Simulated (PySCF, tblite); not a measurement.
# C8H12O2: Lewis adducts, part 3 of 3

tblite 0.8.0 and PySCF 2.14.0. Atoms count from 0. Earlier steps stand in the parts before.

## Step 15: Single point (C₈H₁₂O₂): wB97X-D3(BJ)/3-21G

Geometry: PBE0-D3(BJ)/ma-def2-SVP.

The job: settings as JSON, then the geometry in Å.

```
{"job": {"kind": "sp", "xc": "wB97X", "basis": "3-21G", "d3": "d3bj", "grid": 2}, "charge": 0, "multiplicity": 1}
C      3.628816     0.461543    -0.482361
O      2.274658     0.661415    -0.112626
C      1.472356    -0.408465    -0.191178
O      1.863929    -1.495374    -0.535933
C      0.048826    -0.056350     0.161080
C     -0.740377    -1.283784     0.603124
C     -2.213210    -1.015013     0.660813
C     -2.793874     0.058326     0.111099
C     -2.033433     1.095633    -0.659793
C     -0.634450     0.622764    -1.035593
H      3.701466     0.087829    -1.514199
H      4.117335     1.438858    -0.396178
H      4.112178    -0.265216     0.187077
H      0.088773     0.679246     0.982276
H     -0.383681    -1.624545     1.589822
H     -0.527037    -2.121551    -0.084192
H     -2.832398    -1.746227     1.190898
H     -3.874845     0.197631     0.217913
H     -2.592761     1.365679    -1.571565
H     -1.976123     2.028267    -0.067192
H     -0.698736    -0.106607    -1.861278
H     -0.025264     1.466530    -1.393644
```

The log of the run:

```text
coarse grid: 18304 points
cycle   1  E = -459.9683104436  dE =  1.936e+00  |g| = 8.908e-01  |ddm| = 4.606e+00
cycle   2  E = -459.9219808513  dE =  4.633e-02  |g| = 1.126e+00  |ddm| = 1.725e+00
cycle   3  E = -460.1396801616  dE = -2.177e-01  |g| = 1.286e-01  |ddm| = 1.020e+00
cycle   4  E = -460.1422015713  dE = -2.521e-03  |g| = 6.555e-02  |ddm| = 1.374e-01
cycle   5  E = -460.1429838008  dE = -7.822e-04  |g| = 7.327e-03  |ddm| = 6.193e-02
cycle   6  E = -460.1430014203  dE = -1.762e-05  |g| = 3.089e-03  |ddm| = 1.731e-02
cycle   7  E = -460.1430048576  dE = -3.437e-06  |g| = 6.132e-04  |ddm| = 5.654e-03
final grid: 176544 points
cycle   8  E = -460.1730483558  dE = -2.851e-05  |g| = 6.760e-03  |ddm| = 1.804e-02
cycle   9  E = -460.1730501199  dE = -1.764e-06  |g| = 6.553e-03  |ddm| = 1.103e-02
cycle  10  E = -460.1730575553  dE = -7.435e-06  |g| = 5.665e-04  |ddm| = 5.265e-03
cycle  11  E = -460.1730576133  dE = -5.799e-08  |g| = 2.539e-04  |ddm| = 6.916e-04
cycle  12  E = -460.1730576247  dE = -1.138e-08  |g| = 1.119e-04  |ddm| = 3.381e-04
cycle  13  E = -460.1730576271  dE = -2.464e-09  |g| = 1.141e-05  |ddm| = 9.923e-05
converged SCF energy = -460.1730576271
```

Run time: 7.7 s. Hardware: 1 thread of Arm Neoverse V1, shared host.

Energy -460.173058 Eh. This run belongs to a set with a faulty input, which the set's summary names.

## Step 16: Single point (C₈H₁₃O₂−): wB97X-D3(BJ)/3-21G

Geometry: PBE0-D3(BJ)/ma-def2-SVP.

The job: settings as JSON, then the geometry in Å.

```
{"job": {"kind": "sp", "xc": "wB97X", "basis": "3-21G", "d3": "d3bj", "grid": 2}, "charge": -1, "multiplicity": 1}
C      3.462908     0.908505    -0.663624
O      2.166751     0.960193    -0.189973
C      1.558599    -0.415239    -0.092172
O      1.735680    -1.158171    -1.131745
C      0.082686    -0.095150     0.268760
C     -0.627862    -1.385698     0.662031
C     -2.118399    -1.252684     0.713715
C     -2.785029    -0.218048     0.181073
C     -2.095235     0.900658    -0.545326
C     -0.649333     0.559296    -0.895506
H      3.529870     0.316264    -1.596501
H      3.813182     1.939319    -0.855530
H      4.163204     0.443106     0.071309
H      0.079486     0.599836     1.131159
H     -0.249794    -1.750294     1.635115
H     -0.335146    -2.158393    -0.076412
H     -2.688670    -2.049269     1.210551
H     -3.878736    -0.178545     0.269659
H     -2.668055     1.152941    -1.457980
H     -2.134505     1.815057     0.080603
H     -0.614362    -0.145040    -1.744002
H     -0.095372     1.456688    -1.210808
H      2.043162    -0.810253     0.868497
```

The log of the run:

```text
coarse grid: 18920 points
cycle   1  E = -460.4896239693  dE =  1.703e+00  |g| = 1.034e+00  |ddm| = 4.639e+00
cycle   2  E = -460.4785261722  dE =  1.110e-02  |g| = 1.155e+00  |ddm| = 2.966e+00
cycle   3  E = -460.7092693695  dE = -2.307e-01  |g| = 1.076e-01  |ddm| = 1.672e+00
cycle   4  E = -460.7110344561  dE = -1.765e-03  |g| = 6.718e-02  |ddm| = 1.913e-01
cycle   5  E = -460.7118434732  dE = -8.090e-04  |g| = 7.385e-03  |ddm| = 7.097e-02
cycle   6  E = -460.7118603056  dE = -1.683e-05  |g| = 2.682e-03  |ddm| = 1.726e-02
cycle   7  E = -460.7118628981  dE = -2.592e-06  |g| = 5.976e-04  |ddm| = 6.387e-03
final grid: 181920 points
cycle   8  E = -460.7419891645  dE = -3.198e-05  |g| = 6.414e-03  |ddm| = 1.845e-02
cycle   9  E = -460.7419912375  dE = -2.073e-06  |g| = 6.102e-03  |ddm| = 1.225e-02
cycle  10  E = -460.7419978184  dE = -6.581e-06  |g| = 4.379e-04  |ddm| = 5.926e-03
cycle  11  E = -460.7419978682  dE = -4.979e-08  |g| = 1.751e-04  |ddm| = 7.890e-04
cycle  12  E = -460.7419978793  dE = -1.111e-08  |g| = 4.458e-05  |ddm| = 4.526e-04
cycle  13  E = -460.7419978798  dE = -5.689e-10  |g| = 2.048e-05  |ddm| = 8.518e-05
converged SCF energy = -460.7419978798
```

Wall time 8.4 s (1 thread of Arm Neoverse V1, shared host).

Energy -460.741998 Eh. This run belongs to a set with a faulty input, which the set's summary names.

## Step 17: Single point (H−): wB97X-D3(BJ)/3-21G

Geometry: atom.

The job: settings as JSON, then the geometry in Å.

```
{"job": {"kind": "sp", "xc": "wB97X", "basis": "3-21G", "d3": "d3bj", "grid": 2}, "charge": -1, "multiplicity": 1}
H      0.000000     0.000000     0.000000
```

The log of the run:

```text
coarse grid: 624 points
cycle   1  E = -0.4200200667  dE = -4.592e-02  |g| = 2.621e-01  |ddm| = 7.823e-01
cycle   2  E = -0.4446477687  dE = -2.463e-02  |g| = 8.524e-03  |ddm| = 3.822e-01
cycle   3  E = -0.4446745169  dE = -2.675e-05  |g| = 1.872e-04  |ddm| = 1.342e-02
cycle   4  E = -0.4446745267  dE = -9.753e-09  |g| = 9.264e-05  |ddm| = 1.525e-04
final grid: 5376 points
cycle   5  E = -0.4445204762  dE = -3.622e-09  |g| = 5.396e-06  |ddm| = 1.514e-04
converged SCF energy = -0.4445204762
```

Run time: 0.03 s. Hardware: 1 thread of Arm Neoverse V1, shared host.

Energy -0.444520 Eh. This run belongs to a set with a faulty input, which the set's summary names.

## Step 18: Single point (C₈H₁₂FO₂−): wB97X-D3(BJ)/3-21G

Geometry: PBE0-D3(BJ)/ma-def2-SVP.

The job: settings as JSON, then the geometry in Å.

```
{"job": {"kind": "sp", "xc": "wB97X", "basis": "3-21G", "d3": "d3bj", "grid": 2}, "charge": -1, "multiplicity": 1}
C      3.561531     0.320055    -0.757714
O      2.302736     0.582175    -0.226332
C      1.478901    -0.585886    -0.089933
O      1.576828    -1.464020    -0.972294
C      0.078941    -0.057789     0.279709
C     -0.808689    -1.211135     0.732353
C     -2.265131    -0.869761     0.742208
C     -2.778380     0.228099     0.168544
C     -1.930836     1.215874    -0.579454
C     -0.553847     0.651125    -0.914317
H      3.491588    -0.242850    -1.706151
H      4.054724     1.290317    -0.939278
H      4.185915    -0.271208    -0.060047
H      0.192789     0.665262     1.106825
H     -0.487194    -1.555402     1.728811
H     -0.619068    -2.066974     0.055715
H     -2.944913    -1.564174     1.253811
H     -3.856843     0.420646     0.237042
H     -2.454824     1.529101    -1.501990
H     -1.828515     2.140429     0.023875
H     -0.636491    -0.082875    -1.734949
H      0.120392     1.446551    -1.267493
F      1.974562    -1.122939     1.288312
```

The log of the run:

```text
coarse grid: 19392 points
cycle   1  E = -559.1903542766  dE =  1.809e+00  |g| = 1.131e+00  |ddm| = 4.706e+00
cycle   2  E = -559.2204885262  dE = -3.013e-02  |g| = 1.167e+00  |ddm| = 2.285e+00
cycle   3  E = -559.4368115684  dE = -2.163e-01  |g| = 1.078e-01  |ddm| = 1.141e+00
cycle   4  E = -559.4385987074  dE = -1.787e-03  |g| = 5.963e-02  |ddm| = 1.575e-01
cycle   5  E = -559.4392244394  dE = -6.257e-04  |g| = 9.359e-03  |ddm| = 5.929e-02
cycle   6  E = -559.4392467793  dE = -2.234e-05  |g| = 2.394e-03  |ddm| = 1.695e-02
cycle   7  E = -559.4392488272  dE = -2.048e-06  |g| = 7.365e-04  |ddm| = 4.998e-03
final grid: 188152 points
cycle   8  E = -559.4931082007  dE = -3.695e-05  |g| = 6.398e-03  |ddm| = 1.858e-02
cycle   9  E = -559.4931103641  dE = -2.163e-06  |g| = 6.002e-03  |ddm| = 1.140e-02
cycle  10  E = -559.4931166917  dE = -6.328e-06  |g| = 4.495e-04  |ddm| = 5.263e-03
cycle  11  E = -559.4931167318  dE = -4.013e-08  |g| = 2.100e-04  |ddm| = 7.260e-04
cycle  12  E = -559.4931167420  dE = -1.021e-08  |g| = 7.156e-05  |ddm| = 3.192e-04
cycle  13  E = -559.4931167429  dE = -9.099e-10  |g| = 1.346e-05  |ddm| = 7.888e-05
converged SCF energy = -559.4931167429
```

Wall time 9.9 s (1 thread of Arm Neoverse V1, shared host).

Energy -559.493117 Eh. This run belongs to a set with a faulty input, which the set's summary names.

## Step 19: Single point (F−): wB97X-D3(BJ)/3-21G

Geometry: atom.

The job: settings as JSON, then the geometry in Å.

```
{"job": {"kind": "sp", "xc": "wB97X", "basis": "3-21G", "d3": "d3bj", "grid": 2}, "charge": -1, "multiplicity": 1}
F      0.000000     0.000000     0.000000
```

The log of the run:

```text
coarse grid: 1088 points
cycle   1  E = -99.0446683163  dE = -1.475e-01  |g| = 9.031e-01  |ddm| = 4.369e-01
cycle   2  E = -99.0978434380  dE = -5.318e-02  |g| = 5.869e-01  |ddm| = 5.955e-01
cycle   3  E = -99.1361155412  dE = -3.827e-02  |g| = 3.571e-03  |ddm| = 2.352e-01
cycle   4  E = -99.1361169415  dE = -1.400e-06  |g| = 4.153e-06  |ddm| = 1.423e-03
final grid: 11608 points
cycle   5  E = -99.1600802714  dE = -5.927e-06  |g| = 9.815e-04  |ddm| = 3.622e-03
cycle   6  E = -99.1600803441  dE = -7.264e-08  |g| = 4.458e-04  |ddm| = 6.115e-04
cycle   7  E = -99.1600803665  dE = -2.240e-08  |g| = 8.404e-05  |ddm| = 2.095e-04
cycle   8  E = -99.1600803672  dE = -7.194e-10  |g| = 2.710e-07  |ddm| = 3.590e-05
converged SCF energy = -99.1600803672
```

It took 0.11 s on 1 thread of Arm Neoverse V1, shared host.

Energy -99.160080 Eh. This run belongs to a set with a faulty input, which the set's summary names.

## Step 20: Lewis adducts: wB97X-D3(BJ)/3-21G

This step combines the energies above: geometries from PBE0-D3(BJ)/ma-def2-SVP, zero-point and thermal terms from GFN2-xTB.

The job: settings as JSON, then the geometry in Å.

```
{"job": {"kind": "la", "atoms": [2], "partners": ["H-", "F-"], "geom": {"xc": "PBE0", "basis": "ma-def2-SVP", "d3": "d3bj", "grid": 1}, "level": {"xc": "wB97X", "basis": "3-21G", "d3": "d3bj"}}, "charge": 0, "multiplicity": 1}
C      3.628816     0.461543    -0.482361
O      2.274658     0.661415    -0.112626
C      1.472356    -0.408465    -0.191178
O      1.863929    -1.495374    -0.535933
C      0.048826    -0.056350     0.161080
C     -0.740377    -1.283784     0.603124
C     -2.213210    -1.015013     0.660813
C     -2.793874     0.058326     0.111099
C     -2.033433     1.095633    -0.659793
C     -0.634450     0.622764    -1.035593
H      3.701466     0.087829    -1.514199
H      4.117335     1.438858    -0.396178
H      4.112178    -0.265216     0.187077
H      0.088773     0.679246     0.982276
H     -0.383681    -1.624545     1.589822
H     -0.527037    -2.121551    -0.084192
H     -2.832398    -1.746227     1.190898
H     -3.874845     0.197631     0.217913
H     -2.592761     1.365679    -1.571565
H     -1.976123     2.028267    -0.067192
H     -0.698736    -0.106607    -1.861278
H     -0.025264     1.466530    -1.393644
```

Output (the driver's rows laid out field by field):

```text
Lewis adducts, wB97X-D3(BJ)/3-21G // PBE0-D3(BJ)/ma-def2-SVP

row 1
  formula                 C8H13O2
  charge                  -1
  multiplicity            1
  smiles                  CO[C@H]([O-])[C@@H]1CC=CCC1
  kept                    yes
  pieces                  1
  point_group             C1
  partner                 H-
  start_atom              2
  bound_to                2 C 1.146
  nearest                 2 C 1.146
  parent_bonds_kept       yes
  electronic              326.66
  enthalpy                314.0
  free_energy             278.84
  partner_charge          -0.029

row 2
  formula                 C8H12FO2
  charge                  -1
  multiplicity            1
  smiles                  COC(=O)[C@@H]1CC=CCC1.[F-]
  kept                    no
  pieces                  2
  point_group             C1
  partner                 F-
  start_atom              2
  nearest                 2 C 1.56
  parent_bonds_kept       yes
  electronic              420.02
  enthalpy                422.66
  free_energy             382.91
  partner_charge          -0.473
```

Wall time 26 s (1 thread of Arm Neoverse V1, shared host).

Diagnosis: the input is at fault (the basis is minimal or nearly so), so its values are no properties of the molecule.

## Step 21: What came out

What follows sums up all 3 parts.

| quantity | value |
| --- | --- |
| strongest single infrared mode (GFN2-xTB) | 1775 cm⁻¹, 377 km/mol |
| zero-point energy (GFN2-xTB) | 115.4 kcal/mol |
| point group | C1 |
| rotational constants (main isotopes) | 3.14, 0.78, 0.67 GHz |
| binding enthalpy (−ΔH), H- (wB97X-D3(BJ)/ma-def2-SVP) | 146.6 kJ/mol |
| binding enthalpy (−ΔH), F- (wB97X-D3(BJ)/ma-def2-SVP) | 91.9 kJ/mol |
| runs | 0 failed, 1 ended on unsound input |

No mode is imaginary among the 60: a minimum at this level. The strongest single mode, at 1775 cm⁻¹, moves mainly C2 and O3. GFN2-xTB is a fitted tight-binding method: band positions and strengths are rough. Its intensities can rank the bands wrongly. Over 4 steps the energy fell by 0.059 eV; of the close pairs, C6–C7 changed most, 1.322 to 1.338 Å (PBE0/ma-def2-SVP). No frequency check was run at this level, so the end point may be a saddle. At wB97X-D3(BJ)/ma-def2-SVP the binding enthalpy (−ΔH) runs from 91.9 kJ/mol (F-) to 146.6 kJ/mol (H-).
